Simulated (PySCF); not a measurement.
**Be2S2 ((BeS)2 ring) at 4 levels**

We compute a comparison of 4 runs (MP2/pcseg-0, MP2/pcseg-1, MP2/pcseg-2, MP2/pcseg-3) of Be2S2 ((BeS)2 ring). 

The results are computed with PySCF 2.14.0.

### 1 The system as given

Be2S2 has 4 atoms, charge 0, and is taken as a singlet. The shape comes from GFN2-xTB, which is rough for such elements, and wasn't checked as a minimum.

Bond lengths: Be1–S2 1.971 Å, S2–Be3 1.976 Å, Be1–S4 1.975 Å, Be3–S4 1.972 Å. Angles: Be1–S2–Be3 60.4°, S2–Be1–S4 119.6°, S2–Be3–S4 119.6°, Be1–S4–Be3 60.4°.

### 2 A single-point energy at MP2/pcseg-0 (run 1)

Input file input.py:

```python
from pyscf import gto, scf, mp

mol = gto.M(
    atom=[
    ('Be', (-0.163610, 0.458440, -0.865020)),
    ('S', (1.547970, 0.711670, 0.078920)),
    ('Be', (0.163550, -0.458440, 0.865820)),
    ('S', (-1.547910, -0.711670, -0.079720)),
],
    basis='pcseg-0',
    verbose=3,
    charge=0,
    max_memory=1860,
)

mf = scf.RHF(mol)
mf.conv_tol = 1e-10
mf.kernel()
if not mf.converged:
    mf = mf.newton().run(mf.mo_coeff, mf.mo_occ)

pt = mp.MP2(mf, frozen=10).run()
energy = pt.e_tot
print('Final energy', energy)
```

Launch:

```bash
OMP_NUM_THREADS=1 python input.py
```

Log:

```text
converged SCF energy = -823.308730391451
E(RMP2) = -823.451107420041  E_corr = -0.142377028589336
E(SCS-RMP2) = -823.448550318997  E_corr = -0.139819927545266
Final energy -823.4511074200407
```

It took 2.4 s on 1 thread of Intel Xeon at 2.50GHz (Skylake/Cascade Lake), shared host; peak memory 0.12 GiB.

### 3 The energy at MP2/pcseg-1 (run 2)

Input file run.py:

```python
from pyscf import gto, scf, mp

mol = gto.Mole()
mol.atom = '''
Be    -0.163610     0.458440    -0.865020
S      1.547970     0.711670     0.078920
Be     0.163550    -0.458440     0.865820
S     -1.547910    -0.711670    -0.079720
'''
mol.max_memory = 1860
mol.basis = 'pcseg-1'
mol.verbose = 3
mol.build()

mf = scf.RHF(mol)
mf.conv_tol = 1e-10
mf.kernel()
if not mf.converged:
    mf = mf.newton().run(mf.mo_coeff, mf.mo_occ)

pt = mp.MP2(mf, frozen=10).run()
e_final = pt.e_tot
print(f'total energy: {e_final:.8f} hartree')
```

Launch:

```bash
OMP_NUM_THREADS=1 python run.py
```

Log:

```text
converged SCF energy = -824.367406798817
E(RMP2) = -824.666481533343  E_corr = -0.299074734525489
E(SCS-RMP2) = -824.65623757295  E_corr = -0.288830774132748
total energy: -824.66648153 hartree
```

Run time: 3.9 s. Hardware: 1 thread of Intel Xeon at 2.50GHz (Skylake/Cascade Lake), shared host; peak memory 0.12 GiB.

Run 3 isn't shown in full; the table further down has it.

### 4 A single-point energy at MP2/pcseg-3 (run 4)

Input file geometry.xyz:

```xyz
4

Be    -0.163610     0.458440    -0.865020
S      1.547970     0.711670     0.078920
Be     0.163550    -0.458440     0.865820
S     -1.547910    -0.711670    -0.079720
```

Input file job.py:

```python
# (BeS)2 ring
from pyscf import gto, scf, mp

system = gto.M(
    atom='geometry.xyz',
    charge=0,
    verbose=4,
    basis='pcseg-3',
    max_memory=1860,
    spin=0,
)

hf = scf.RHF(system)
hf.conv_tol = 1e-10
hf.kernel()
if not hf.converged:
    hf = hf.newton().run(hf.mo_coeff, hf.mo_occ)

pt = mp.MP2(hf, frozen=10).run()
e_tot = pt.e_tot
print('E(%s) = %.9f' % ('MP2', e_tot))
```

Launch:

```bash
OMP_NUM_THREADS=1 python job.py
```

Log:

```text
PySCF version 2.14.0

[... 58 lines left out ...]
converged SCF energy = -824.502068681225
[... 1 line left out ...]
******** <class 'pyscf.mp.mp2.RMP2'> ********
nocc = 10, nmo = 180
frozen orbitals 10
E(RMP2) = -824.982412387275  E_corr = -0.480343706049224
E(SCS-RMP2) = -824.981810082695  E_corr = -0.479741401469762
E_corr(same-spin) = -0.111543514372277
E_corr(oppo-spin) = -0.368800191676947
E(MP2) = -824.982412387
```

Run time: 74 s. Hardware: 1 thread of Intel Xeon at 2.50GHz (Skylake/Cascade Lake), shared host; peak memory 1.6 GiB.

### 5 The series

```csv
run,level,energy (Eh),dipole moment (D) of the reference,HOMO energy (eV),LUMO energy (eV),wall time
1,MP2/pcseg-0,-823.451107,0.01,-9.92,-0.74,2.4 s
2,MP2/pcseg-1,-824.666482,0.01,-9.47,-0.42,3.9 s
3,MP2/pcseg-2,-824.876455,0.01,-9.35,-0.38,8.2 s
4,MP2/pcseg-3,-824.982412,0.01,-9.33,-0.36,74 s
```

Convergence of the HOMO energy (Hartree–Fock orbitals) of singlet Be2S2 with the basis set, against the last point:

```
basis set  from the last (eV)  wall time
  pcseg-0             -0.5940      2.4 s
  pcseg-1             -0.1398      3.9 s
  pcseg-2             -0.0205      8.2 s
  pcseg-3             +0.0000       74 s
```

Convergence of the total energy of singlet Be2S2 with the basis set, against the last point:

| basis set | from the last (mEh) | wall time |
| --- | --- | --- |
| pcseg-0 | +1531.305 | 2.4 s |
| pcseg-1 | +315.931 | 3.9 s |
| pcseg-2 | +105.957 | 8.2 s |
| pcseg-3 | +0.000 | 74 s |

### 6 Summary of results

| quantity | value |
| --- | --- |
| run 4: total energy | -824.98241 Eh |
| run 4: dipole moment (Hartree–Fock density) | 0.01 D |
| run 4: HOMO energy (Hartree–Fock orbitals) | -9.33 eV |
| run 4: LUMO energy (Hartree–Fock orbitals) | -0.36 eV |
| run 4: HOMO–LUMO gap (Hartree–Fock orbitals) | 8.97 eV |
| run 4: correlation energy (10 core orbitals frozen) | -480.3 mEh |

In words: For the HOMO energy (Hartree–Fock orbitals) of singlet Be2S2 to stay within 0.1 eV of the last point, pcseg-2 is the first point of the series from which all later ones do (8.2 s against 74 s). Over the runs the total energy spans 41.669 eV. All runs together took 88 s, the longest 74 s.
